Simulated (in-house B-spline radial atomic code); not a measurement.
# Kr²⁹⁺: excited configurations

How much energy does it take to promote electrons of Kr²⁹⁺ to other shells? Each configuration is solved by itself and compared with the reference.

The numbers are computed with in-house B-spline radial atomic code version 1 (Dirac-Hartree-Fock, average of configuration, Fermi nucleus, basis-set limit), except any that are marked as measured or tabulated.

### Step 1. The system

- element: krypton (Z = 36)
- charge: +29
- electrons: 7
- configuration: [He] 2s2 2p3
- Hamiltonian: Dirac-Coulomb
- nucleus: Fermi, rms radius 4.188 fm

The outer shells:

[He] 2s2 2p3
```
[He] core
2s [↑↓]
2p [↑ ][↑ ][↑ ]
```

The boxes draw the filling by Hund's rule, which heavy ions in jj coupling don't follow; these runs average over all states of the configuration.

Settings of the run:

```ini
Z = 36
electrons = 7.0
configuration = [He] 2s2 2p3
hamiltonian = dirac
method = hf
spin_polarised = False
nucleus = fermi
rms_radius = 4.1884
mass_number = 84
atomic_mass = 83.91149772708
speed_of_light = 137.035999084
```

From the earlier run of the reference: total energy -1985.253963 hartree. Levels, eight at most:

| orbital | occupation | energy (eV) | <r> (bohr) |
| --- | --- | --- | --- |
| 1s1/2 | 2 | -16300.1 | 0.04131 |
| 2s1/2 | 2 | -3557.71 | 0.1744 |
| 2p1/2 | 1 | -3441.53 | 0.1480 |
| 2p3/2 | 2 | -3380.93 | 0.1515 |

### Step 2. Run with [He] 2s1 2p3 5d1

Changes to the settings of step 1:

```diff
@@ -2,3 +2,3 @@
 electrons = 7.0
-configuration = [He] 2s2 2p3
+configuration = [He] 2s1 2p3 5d1
 hamiltonian = dirac
```

The program writes no log. Results of the run, from its result record (rounded, main fields):

```text
{
  "status": "converged",
  "iterations": 7,
  "energy [hartree]": {"total": -1872.78991427, "kinetic": 1933.44728095, "nuclear": -3930.89844095, "coulomb": 155.719193082, "exact_exchange": -31.0579473583},
  "breit [hartree]": {"gaunt": 0.978912, "retardation": -0.06564075, "frequency_dependence": -0.003671449},
  "qed [hartree]": {"self_energy": 0.9891333, "uehling": -0.1030111, "wichmann_kroll": 0.001165954},
  "recoil [hartree]": 0.01048416,
  "total_with_corrections [hartree]": -1870.98254215,
  "orbitals [hartree, bohr; first row names the columns]": [
    ["name", "occ", "eps", "<r>"],
    ["1s1/2", 2.0, -604.47632, 0.041307],
    ["2s1/2", 1.0, -134.70263, 0.17296],
    ["2p1/2", 1.0, -130.26428, 0.14662],
    ["2p3/2", 2.0, -127.98713, 0.15002],
    ["5d3/2", 0.4, -18.25492, 1.1319],
    ["5d5/2", 0.6, -18.221458, 1.1342]
  ],
  "sum_r [bohr^k]": {"-1": 109.1922, "1": 1.835522, "2": 1.577871},
  "energy_minus_base [hartree]": 112.464049,
  "energy_minus_base_with_corrections [hartree]": 112.343549
}
```

Run time: 0.46 s. Hardware: 1 thread, shared host.

energy_minus_base is the energy less that of the reference run.

### Step 3. [He] 2s2 2p2 6g1

Changes to the settings of step 2:

```diff
@@ -2,3 +2,3 @@
 electrons = 7.0
-configuration = [He] 2s1 2p3 5d1
+configuration = [He] 2s2 2p2 6g1
 hamiltonian = dirac
```

From the record:

```text
{
  "status": "converged",
  "iterations": 7,
  "energy [hartree]": {"total": -1872.83652782, "kinetic": 1937.09588848, "nuclear": -3929.05339394, "coulomb": 153.218468149, "exact_exchange": -34.0974905163},
  "breit [hartree]": {"gaunt": 0.9503939, "retardation": -0.05301277, "frequency_dependence": -0.002179497},
  "qed [hartree]": {"self_energy": 1.045417, "uehling": -0.1086698, "wichmann_kroll": 0.001229551},
  "recoil [hartree]": 0.01107406,
  "total_with_corrections [hartree]": -1870.9922758,
  "orbitals [hartree, bohr; first row names the columns]": [
    ["name", "occ", "eps", "<r>"],
    ["1s1/2", 2.0, -605.8527, 0.041264],
    ["2s1/2", 2.0, -134.84179, 0.17284],
    ["2p1/2", 0.66667, -131.4282, 0.1462],
    ["2p3/2", 1.3333, -129.1478, 0.14956],
    ["6g7/2", 0.44444, -12.513491, 1.4642],
    ["6g9/2", 0.55556, -12.508481, 1.465]
  ],
  "sum_r [bohr^k]": {"-1": 109.141, "1": 2.189766, "2": 2.541817},
  "energy_minus_base [hartree]": 112.417435,
  "energy_minus_base_with_corrections [hartree]": 112.333816
}
```

Run time: 0.5 s. Hardware: 1 thread, shared host.

### Step 4. [He] 2s2 2p2 4p1

Changes to the settings of step 3:

```diff
@@ -2,3 +2,3 @@
 electrons = 7.0
-configuration = [He] 2s2 2p2 6g1
+configuration = [He] 2s2 2p2 4p1
 hamiltonian = dirac
```

From the record:

```text
{
  "status": "converged",
  "iterations": 7,
  "energy [hartree]": {"total": -1889.68837654, "kinetic": 1954.32553744, "nuclear": -3968.74910648, "coulomb": 158.948585611, "exact_exchange": -34.2133931147},
  "breit [hartree]": {"gaunt": 0.9616576, "retardation": -0.05540011, "frequency_dependence": -0.002301126},
  "qed [hartree]": {"self_energy": 1.04542, "uehling": -0.1086433, "wichmann_kroll": 0.001229271},
  "recoil [hartree]": 0.01110815,
  "total_with_corrections [hartree]": -1887.83530586,
  "orbitals [hartree, bohr; first row names the columns]": [
    ["name", "occ", "eps", "<r>"],
    ["1s1/2", 2.0, -604.79144, 0.041268],
    ["2s1/2", 2.0, -133.98151, 0.17298],
    ["2p1/2", 0.66667, -130.53885, 0.14619],
    ["2p3/2", 1.3333, -128.26297, 0.14955],
    ["4p1/2", 0.33333, -29.528174, 0.72957],
    ["4p3/2", 0.66667, -29.282032, 0.73606]
  ],
  "sum_r [bohr^k]": {"-1": 110.2437, "1": 1.459249, "2": 0.7386532},
  "energy_minus_base [hartree]": 95.5655864,
  "energy_minus_base_with_corrections [hartree]": 95.4907857
}
```

It took 0.3 s on 1 thread, shared host.

### Step 5. [He] 2s2 2p2 4s1

Changes to the settings of step 4:

```diff
@@ -2,3 +2,3 @@
 electrons = 7.0
-configuration = [He] 2s2 2p2 4p1
+configuration = [He] 2s2 2p2 4s1
 hamiltonian = dirac
```

From the record:

```text
{
  "status": "converged",
  "iterations": 7,
  "energy [hartree]": {"total": -1890.49624834, "kinetic": 1955.5363083, "nuclear": -3970.33467328, "coulomb": 158.572541068, "exact_exchange": -34.2704244335},
  "breit [hartree]": {"gaunt": 0.9583524, "retardation": -0.05412149, "frequency_dependence": -0.002146127},
  "qed [hartree]": {"self_energy": 1.051611, "uehling": -0.1092546, "wichmann_kroll": 0.001236132},
  "recoil [hartree]": 0.01118736,
  "total_with_corrections [hartree]": -1888.63938395,
  "orbitals [hartree, bohr; first row names the columns]": [
    ["name", "occ", "eps", "<r>"],
    ["1s1/2", 2.0, -604.88099, 0.041266],
    ["2s1/2", 2.0, -134.05641, 0.1729],
    ["2p1/2", 0.66667, -130.5921, 0.1463],
    ["2p3/2", 1.3333, -128.31551, 0.14967],
    ["4s1/2", 1.0, -30.170584, 0.74649]
  ],
  "sum_r [bohr^k]": {"-1": 110.2877, "1": 1.471912, "2": 0.7549242},
  "energy_minus_base [hartree]": 94.7577146,
  "energy_minus_base_with_corrections [hartree]": 94.6867076
}
```

Wall time 0.35 s (1 thread, shared host).

Radial density 4πr²n(r) and radial functions P(r) = rR(r):

| r (bohr) | 4πr²n | 2p3/2 | 4s1/2 |
| --- | --- | --- | --- |
| 0.00281 | 3.148 | 0.0111 | 0.1304 |
| 0.00402 | 5.757 | 0.0220 | 0.1759 |
| 0.00576 | 10.16 | 0.0436 | 0.2325 |
| 0.00826 | 17.01 | 0.0852 | 0.2979 |
| 0.0118 | 26.21 | 0.1623 | 0.3626 |
| 0.0170 | 36.40 | 0.3053 | 0.4090 |
| 0.0243 | 42.81 | 0.5452 | 0.4001 |
| 0.0348 | 40.49 | 0.9254 | 0.2884 |
| 0.0499 | 29.68 | 1.4571 | 0.0319 |
| 0.0715 | 21.09 | 2.0559 | -0.3406 |
| 0.102 | 23.30 | 2.4840 | -0.6401 |
| 0.147 | 25.15 | 2.4168 | -0.5176 |
| 0.210 | 14.55 | 1.7289 | 0.2080 |
| 0.302 | 4.032 | 0.7862 | 0.9170 |
| 0.432 | 0.3171 | 0.1924 | 0.3533 |
| 0.619 | 1.219 | 0.0189 | -1.1030 |
| 0.888 | 1.596 | 0.0005 | -1.2631 |
| 1.27 | 0.1461 | 0.0000 | -0.3822 |
| 1.82 | 0.0007243 | 0.0000 | -0.0269 |
| 2.61 | 7.206e-08 | 0.0000 | -0.0003 |

On the record's full grid the radial density has clear maxima near r = 0.029, 0.12, 0.74 bohr.

X-ray form factor of the spherical density:

| sinθ/λ (1/Å) | f (electrons) |
| --- | --- |
| 0 | 7.000 |
| 0.1 | 6.945 |
| 0.2 | 6.791 |
| 0.3 | 6.564 |
| 0.4 | 6.301 |
| 0.6 | 5.796 |
| 0.8 | 5.425 |
| 1 | 5.156 |
| 1.4 | 4.579 |
| 1.8 | 3.863 |
| 2.5 | 2.816 |
| 4 | 1.668 |
| 6 | 1.193 |

### Step 6. Configuration [He] 2s1 2p3 4d1

Changes to the settings of step 5:

```diff
@@ -2,3 +2,3 @@
 electrons = 7.0
-configuration = [He] 2s2 2p2 4s1
+configuration = [He] 2s1 2p3 4d1
 hamiltonian = dirac
```

From the record:

```text
{
  "status": "converged",
  "iterations": 7,
  "energy [hartree]": {"total": -1883.12657515, "kinetic": 1943.83772527, "nuclear": -3955.58950822, "coulomb": 159.74870049, "exact_exchange": -31.1234926811},
  "breit [hartree]": {"gaunt": 0.9803821, "retardation": -0.0660048, "frequency_dependence": -0.003667088},
  "qed [hartree]": {"self_energy": 0.9891033, "uehling": -0.1030063, "wichmann_kroll": 0.0011659},
  "recoil [hartree]": 0.01053236,
  "total_with_corrections [hartree]": -1881.31806966,
  "orbitals [hartree, bohr; first row names the columns]": [
    ["name", "occ", "eps", "<r>"],
    ["1s1/2", 2.0, -603.78875, 0.041307],
    ["2s1/2", 1.0, -134.06376, 0.17303],
    ["2p1/2", 1.0, -129.61307, 0.14669],
    ["2p3/2", 2.0, -127.33764, 0.15008],
    ["4d3/2", 0.4, -28.610819, 0.68561],
    ["4d5/2", 0.6, -28.545707, 0.68756]
  ],
  "sum_r [bohr^k]": {"-1": 109.8781, "1": 1.389273, "2": 0.6599752},
  "energy_minus_base [hartree]": 102.127388,
  "energy_minus_base_with_corrections [hartree]": 102.008022
}
```

It took 0.44 s on 1 thread, shared host.

### Step 7. All configurations in order

| net move | configuration | energy above the reference (eV) | with Breit, QED, recoil (eV) | largest <r> (bohr) |
| --- | --- | --- | --- | --- |
| 2p → 4s | [He] 2s2 2p2 4s1 | 2578.49 | 2576.56 | 0.746 |
| 2p → 4p | [He] 2s2 2p2 4p1 | 2600.47 | 2598.44 | 0.736 |
| 2s → 4d | [He] 2s1 2p3 4d1 | 2779.03 | 2775.78 | 0.688 |
| 2p → 6g | [He] 2s2 2p2 6g1 | 3059.03 | 3056.76 | 1.47 |
| 2s → 5d | [He] 2s1 2p3 5d1 | 3060.30 | 3057.02 | 1.13 |

Quantum defects of the promoted electron, δ = n − ζ/√(−2ε) with ζ = 30 and ε its orbital energy in hartree:

| promotion | δ |
| --- | --- |
| 2p → 4s | 0.138 |
| 2p → 4p | 0.085 |
| 2s → 4d | 0.031 |
| 2p → 6g | 0.003 |
| 2s → 5d | 0.032 |

**Reading.** At the bottom stands 2p → 4s (2578.49 eV), at the top 2s → 5d (3060.30 eV). Two partly filled shells share a symmetry and can mix in the average, which may lower the energy, for: 2p → 4p. These are averages over configurations, without correlation, not spectroscopic levels.
